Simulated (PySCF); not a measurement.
# One shape, several levels: doublet CH6O2Si+

We compute a comparison of 3 runs (UHF/3-21G, UB2PLYP/cc-pVDZ, UCAM-B3LYP/cc-pVDZ) of doublet CH6O2Si+. The job is set up through a Python script.

Program for the calculation: PySCF 2.14.0.

1 further run of the same task is left out (set aside as unsound or not needed).

## Step 1: The structure to begin with

The species is CH6O2Si+ (10 atoms), meant as a doublet with charge +1. SMILES of the parent species: `C[SiH](O)O`. Geometry: relaxed at PBE0-D4/def2-TZVP. This is one conformer, not always the lowest. That shape belongs to the parent species and isn't relaxed for this state.

Bond lengths: C1–Si2 1.852 Å, Si2–O3 1.647 Å, Si2–O4 1.646 Å, C1–H5 1.093 Å, C1–H6 1.093 Å, C1–H7 1.092 Å, Si2–H8 1.484 Å, O3–H9 0.958 Å, O4–H10 0.958 Å. Some angles: C1–Si2–O3 105.2°, C1–Si2–O4 112.8°, O3–Si2–O4 112.2°, C1–Si2–H8 113.0°, O3–Si2–H8 110.8°, O4–Si2–H8 103.1°, Si2–C1–H5 111.0°, Si2–C1–H6 110.6°, Si2–C1–H7 110.8°, Si2–O3–H9 117.2°.

## Step 2: A single-point energy at UHF/3-21G (run 1)

Input file run.py:

```python
from pyscf import gto

system = gto.M(
    atom='''
C   -1.293000   0.347800  -0.146400
Si   0.517500   0.180000   0.206800
O    0.650400  -1.156000   1.160800
O    1.425000   0.058500  -1.161600
H   -1.681100  -0.549800  -0.635600
H   -1.853400   0.489100   0.780800
H   -1.484400   1.203800  -0.797400
H    1.088600   1.369900   0.884700
H    1.521500  -1.366900   1.499800
H    1.192100  -0.627600  -1.788900
''',
    spin=1,
    basis='3-21g',
    max_memory=1860,
    charge=1,
    verbose=3,
)

myscf = system.UHF()
myscf.conv_tol = 1e-10
myscf.kernel()
if not myscf.converged:
    myscf = myscf.newton().run(myscf.mo_coeff, myscf.mo_occ)

etot = myscf.e_tot
print('E(%s) = %.9f' % ('HF', etot))
```

Command:

```console
$ OMP_NUM_THREADS=1 python run.py
```

The program printed:

```text
SCF not converged.
SCF energy = -477.137506061714 after 50 cycles  <S^2> = 0.77750304  2S+1 = 2.0273165
converged SCF energy = -477.153593797093  <S^2> = 0.75901957  2S+1 = 2.0089993
E(HF) = -477.153593797
```

Wall time 2.4 s (1 thread of Arm Neoverse V1, shared host); peak memory 0.12 GiB.

## Step 3: The energy at UB2PLYP/cc-pVDZ (run 2)

Input file calc.py:

```python
from pyscf import gto, dft, mp

system = gto.Mole()
system.atom = '''
C     -1.293000     0.347800    -0.146400
Si     0.517500     0.180000     0.206800
O      0.650400    -1.156000     1.160800
O      1.425000     0.058500    -1.161600
H     -1.681100    -0.549800    -0.635600
H     -1.853400     0.489100     0.780800
H     -1.484400     1.203800    -0.797400
H      1.088600     1.369900     0.884700
H      1.521500    -1.366900     1.499800
H      1.192100    -0.627600    -1.788900
'''
system.charge = 1
system.basis = 'cc-pvdz'
system.max_memory = 1860
system.spin = 1
system.verbose = 3
system.build()

mf = dft.UKS(system, xc='0.53*HF + 0.47*B88, 0.73*LYP')
mf.conv_tol = 1e-10
mf.grids.level = 5
mf.kernel()
if not mf.converged:
    mf = mf.newton().run(mf.mo_coeff, mf.mo_occ)

pt = mp.MP2(mf, frozen=8).run()
energy = mf.e_tot + 0.27 * pt.e_corr
print('PT2 part  %.8f' % (0.27 * pt.e_corr))
print('Final energy', energy)
```

Command:

```console
$ OMP_NUM_THREADS=1 python calc.py
```

The program printed:

```text
WARN: HOMO -0.353266294973353 >= LUMO -0.353266294973352

converged SCF energy = -480.847721061138  <S^2> = 0.76647275  2S+1 = 2.0164055
E(UMP2) = -481.607156590949  E_corr = -0.759435529810655
E(SCS-UMP2) = -481.591554679276  E_corr = -0.743833618137639
PT2 part  -0.20504759
Final energy -481.05276865418716
```

Wall time 74 s (1 thread of Arm Neoverse V1, shared host); peak memory 0.48 GiB.

## Step 4: A single-point energy at UCAM-B3LYP/cc-pVDZ (run 3)

Input file job.py:

```python
from pyscf import gto, dft

mol = gto.Mole()
mol.atom = '''
C     -1.293000     0.347800    -0.146400
Si     0.517500     0.180000     0.206800
O      0.650400    -1.156000     1.160800
O      1.425000     0.058500    -1.161600
H     -1.681100    -0.549800    -0.635600
H     -1.853400     0.489100     0.780800
H     -1.484400     1.203800    -0.797400
H      1.088600     1.369900     0.884700
H      1.521500    -1.366900     1.499800
H      1.192100    -0.627600    -1.788900
'''
mol.basis = 'cc-pvdz'
mol.spin = 1
mol.charge = 1
mol.verbose = 4
mol.max_memory = 1860
mol.build()

mf = dft.UKS(mol, xc='cam-b3lyp')
mf.grids.level = 5
mf.conv_tol = 1e-10
mf.kernel()
if not mf.converged:
    mf = mf.newton().run(mf.mo_coeff, mf.mo_occ)

energy = mf.e_tot
print(f'total energy: {energy:.8f} hartree')
```

Command:

```console
$ OMP_NUM_THREADS=1 python job.py
```

The program printed:

```text
PySCF version 2.14.0

[... 59 lines left out ...]
WARN: HOMO -0.360054560117639 >= LUMO -0.36005456011764
[... 86 lines left out ...]
converged SCF energy = -481.284444286674  <S^2> = 0.75954435  2S+1 = 2.0095217
total energy: -481.28444429 hartree
```

It took 1.7 min on 1 thread of Arm Neoverse V1, shared host; peak memory 0.48 GiB.

## Step 5: All runs side by side

| run | level | frozen core orbitals | integration grid | energy (Eh) | HOMO energy (eV) | LUMO energy (eV) | ⟨S²⟩ | wall time |
| --- | --- | --- | --- | --- | --- | --- | --- | --- |
| 1 | UHF/3-21G | – | – | -477.153594 | -17.61 | -8.15 | 0.759 | 2.4 s |
| 2 | UB2PLYP/cc-pVDZ | 8 | 5 | -481.052769 | -16.03 | -11.76 | 0.766 | 74 s |
| 3 | UCAM-B3LYP/cc-pVDZ | – | 5 | -481.284444 | -16.24 | -11.84 | 0.760 | 1.7 min |

## Step 6: What came out

| quantity | value |
| --- | --- |
| run 3: total energy | -481.28444 Eh |
| run 3: HOMO energy (highest over α and β) | -16.24 eV |
| run 3: LUMO energy (lowest over α and β) | -11.84 eV |
| run 3: ⟨S²⟩ | 0.760 |

**Reading.** Totals of different functionals can't be ranked against each other. All runs together took 3 min, the longest 1.7 min.
